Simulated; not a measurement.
# CuF (fluorocopper): levels of theory compared

Aim: a comparison of 6 runs (BLYP/STO-3G, wB97M-V/STO-3G, BCCD(T)/STO-3G, CCSDT/STO-3G, CCSD/STO-3G, CCSD(T)/STO-3G) of CuF (fluorocopper). 

The calculation is run with an electronic-structure code.

83 further runs of the same task are left out: 47 that didn't finish, 36 set aside as unsound or not needed.

## 1. The structure to begin with

CuF: 2 atoms, total charge 0, spin state singlet. As SMILES, `[F][Cu]`. The Cu2–F1 distance was set to 2.647 Å, away from the relaxed value.

Bond lengths: F1–Cu2 2.647 Å.

## 2. The energy at BLYP/STO-3G (run 1)

Contents of in.yaml:

```yaml
crystal:
  periodic: [false, false, false]
  atoms:
    - {symbol: F, position_ang: [1.501988, -0.537869, 0.754144]}
    - {symbol: Cu, position_ang: [-0.751010, 0.268940, -0.377080]}
basis:
  gaussian:
    orbitals: STO-3G
accuracy: high
hamiltonian:
  xc: {name: BLYP}
```

Launch:

```
$ dft run in.yaml --threads 1 --pin off --max-ram 3480MiB --events-out events.jsonl --progress --plain --runs-dir runs
```

The program printed:

```text
Warning: RAYON_NUM_THREADS=1 ignored (pool sized by the plan → 1); use --threads N
Functional definition: BLYP
  name "BLYP"
  parameter beta = 0.0042
  parameter a = 0.04918
  parameter b = 0.132
  parameter c = 0.2533
  parameter d = 0.349
  exchange = b88_x(beta = beta)
  correlation = lyp_c(a = a, b = b, c = c, d = d)
276 factors; integrals over basis functions are off by at most 1.9e-7 eV
mean field evaluation 1: about -46477.2102 eV, gradient 1.3e1 eV
mean field evaluation 2: about -46139.2696 eV, gradient 9.8e1 eV
mean field evaluation 4: about -46406.7508 eV, gradient 1.5e2 eV
mean field evaluation 8: about -46783.4413 eV, gradient 3.2e1 eV
mean field evaluation 16: about -46795.3878 eV, gradient 2.2e0 eV
mean field evaluation 32: about -46795.5090 eV, gradient 7.2e-3 eV
mean field evaluation 64: about -46795.3755 eV, gradient 6.6e0 eV
mean field evaluation 96: about -46795.5292 eV, gradient 4.4e-3 eV
mean field evaluation 128: about -46791.5402 eV, gradient 2.7e1 eV
mean field evaluation 160: about -46794.9260 eV, gradient 5.2e-5 eV
mean field evaluation 192: about -46794.8321 eV, gradient 1.9e-4 eV
mean field evaluation 224: about -46792.6130 eV, gradient 1.9e1 eV
mean field evaluation 256: about -46790.4764 eV, gradient 8.4e0 eV
mean field evaluation 288: about -46795.2189 eV, gradient 1.0e1 eV
mean field evaluation 320: about -46794.4945 eV, gradient 2.1e1 eV
mean field evaluation 352: about -46795.5247 eV, gradient 2.5e-2 eV
mean field evaluation 384: about -46795.5109 eV, gradient 4.3e-1 eV
mean field evaluation 416: about -46795.5228 eV, gradient 3.2e-1 eV
mean field evaluation 448: about -46795.5099 eV, gradient 2.7e-2 eV
mean field evaluation 480: about -46791.5371 eV, gradient 4.5e1 eV
mean field evaluation 512: about -46795.5975 eV, gradient 2.0e-1 eV
mean field evaluation 544: about -46795.0140 eV, gradient 1.4e1 eV
mean field evaluation 576: about -46795.5174 eV, gradient 2.8e-7 eV
mean field evaluation 608: about -46794.9771 eV, gradient 2.1e0 eV
mean field evaluation 640: about -46795.5231 eV, gradient 1.4e-1 eV
mean field evaluation 672: about -46795.5107 eV, gradient 1.5e0 eV
mean field evaluation 704: about -46795.5187 eV, gradient 2.7e-1 eV
mean field -46795.52920450 eV, -1719.7039791165 hartree, gradient 2.6e-8 eV, S^2 0.000000; 12 other end points of the search recorded, 0 dependent functions left out
reference -46795.52923680 eV, -1719.7039803033 hartree; 19, 19 occupied and 4, 4 virtual orbitals, 276 factors
Total energy: -46795.52923680 eV, -1719.7039803033 hartree
```

Run time: 43 s. Hardware: 1 thread of AMD EPYC 9R45 (Zen 5), shared host.

## 3. A single-point energy at wB97M-V/STO-3G (run 2)

Contents of molecule.yaml:

```yaml
crystal:
  periodic: [false, false, false]
  atoms:
    - symbol: F
      position_ang: [1.501988, -0.537869, 0.754144]
    - symbol: Cu
      position_ang: [-0.751010, 0.268940, -0.377080]
basis:
  gaussian:
    orbitals: STO-3G
total_charge: 0
hamiltonian:
  xc: {name: wB97M-V}
accuracy: high
```

Launch:

```
$ dft run molecule.yaml --threads 1 --pin off --max-ram 3480MiB --events-out events.jsonl --progress --plain --runs-dir runs
```

The program printed:

```text
Warning: RAYON_NUM_THREADS=1 ignored (pool sized by the plan → 1); use --threads N
Functional definition: wB97M-V
  name "wB97M-V"
  parameter omega = 0.3/bohr
  parameter cx = 0.15
  parameter cx01 = 1.007
  parameter cx10 = 0.259
  parameter css00 = 0.443
  parameter css04 = -1.437
  parameter css10 = -4.535
  parameter css20 = -3.390
  parameter css43 = 4.278
  parameter cos00 = 1.000
  parameter cos10 = 1.358
  parameter cos20 = 2.924
  parameter cos21 = -8.812
  parameter cos60 = -1.390
  parameter cos61 = 9.142
  parameter b = 6.0
  parameter c = 0.01
  gx(w, u) = 1 - cx + cx01*u + cx10*w
  gss(w, u) = css00 + css04*u^4 + css10*w + css20*w^2 + css43*w^4*u^3
  gos(w, u) = cos00 + cos10*w + (cos20 + cos21*u)*w^2 + (cos60 + cos61*u)*w^6
  exchange = spin_sum(e_x_unif_sr(omega)*gx(b97_w, b97_u_x)) + cx*exact_x_sr(omega) + exact_x_lr(omega)
  correlation = spin_sum(e_c_pw_mod_same_spin*gss(b97_w, b97_u_same))
      + integral(e_c_pw_mod_opposite_spin*gos(b97_w_opposite, b97_u_opposite)) + vv10(b, c)
276 factors; integrals over basis functions are off by at most 1.9e-7 eV
101 factors; integrals over basis functions are off by at most 1.3e-9 eV
mean field evaluation 1: about -46482.2131 eV, gradient 6.3e0 eV
mean field evaluation 2: about -46154.7863 eV, gradient 1.3e2 eV
mean field evaluation 4: about -46168.5153 eV, gradient 1.8e2 eV
mean field evaluation 8: about -46789.3379 eV, gradient 3.1e1 eV
mean field evaluation 16: about -46798.9804 eV, gradient 4.5e0 eV
mean field evaluation 32: about -46799.2753 eV, gradient 3.1e-1 eV
mean field evaluation 64: about -46796.7494 eV, gradient 1.7e1 eV
mean field evaluation 96: about -46799.1642 eV, gradient 7.2e-1 eV
mean field evaluation 128: about -46799.2932 eV, gradient 3.1e-1 eV
mean field evaluation 160: about -46799.3048 eV, gradient 9.3e-1 eV
mean field evaluation 192: about -46792.5337 eV, gradient 3.8e1 eV
mean field -46799.30529988 eV, -1719.8427480623 hartree, gradient 3.1e-8 eV, S^2 0.000000; 9 other end points of the search recorded, 0 dependent functions left out
reference -46799.30530216 eV, -1719.8427481458 hartree; 19, 19 occupied and 4, 4 virtual orbitals, 276 factors
Total energy: -46799.30530216 eV, -1719.8427481458 hartree
```

It took 49 s on 1 thread of AMD EPYC 9R45 (Zen 5), shared host; peak memory 0.27 GiB.

Runs 3 to 5 aren't shown in full; the table further down has their settings and results.

## 4. A single-point energy at CCSD(T)/STO-3G (run 6)

Contents of run.yaml:

```yaml
crystal:
  periodic: [false, false, false]
  atoms:
    - {symbol: F, position_ang: [1.501988, -0.537869, 0.754144]}
    - {symbol: Cu, position_ang: [-0.751010, 0.268940, -0.377080]}
basis:
  gaussian: {orbitals: STO-3G}
scf: {omitted_lower_state_checks: [cluster_reference, increment]}
accuracy: high
correlation: {method: ccsd_t, frozen_orbitals: {Cu: 5, F: 1}}
```

Launch:

```
$ dft run run.yaml --threads 1 --pin off --max-ram 3480MiB --events-out events.jsonl --progress --plain --runs-dir runs
```

The program printed:

```text
Warning: RAYON_NUM_THREADS=1 ignored (pool sized by the plan → 1); use --threads N
[... 17 lines left out ...]
6 core orbitals not correlated: weight in the atoms' cores, before any rotation towards them, 1.000 or more for the frozen orbitals, at most 0.000 for the correlated occupied ones
[... 74 lines left out ...]
WARN: these amplitudes may be one of several solutions (largest doubles amplitude 0.84, level shift 3.00 eV)
Total energy: -46760.52594837 eV, -1718.4176331797 hartree
Checks for a lower state left out: cluster_reference, increment
```

Run time: 0.34 s. Hardware: 1 thread of AMD EPYC 9R45 (Zen 5), shared host.

## 5. Overview of the runs

| run | level | frozen core orbitals | energy (Eh) | wall time |
| --- | --- | --- | --- | --- |
| 1 | BLYP/STO-3G | – | -1719.703980 | 43 s |
| 2 | wB97M-V/STO-3G | – | -1719.842748 | 49 s |
| 3 | BCCD(T)/STO-3G | 6 | -1718.416910 | 0.38 s |
| 4 | CCSDT/STO-3G | 6 | -1718.422572 | 4.2 s |
| 5 | CCSD/STO-3G | 6 | -1718.410458 | 0.34 s |
| 6 | CCSD(T)/STO-3G | 6 | -1718.417633 | 0.34 s |

## 6. What came out

```
                                          quantity           value
                               run 6: total energy  -1718.41763 Eh
run 6: correlation energy (6 core orbitals frozen)      -220.0 mEh
                             run 6: (T) correction       -7.17 mEh
                              run 6: T1 diagnostic           0.024
```

What this shows: Totals of different functionals can't be ranked against each other. In runs 3, 4, 5, 6 the log says that unrestricted orbitals would lower the reference, so the values rest on an unstable closed-shell determinant (other closed-shell runs at this shape may share the fault). In runs 1, 2, 3, 4, 5, 6 the basis is minimal, so the values are rough. All runs together took 97 s, the longest 49 s.
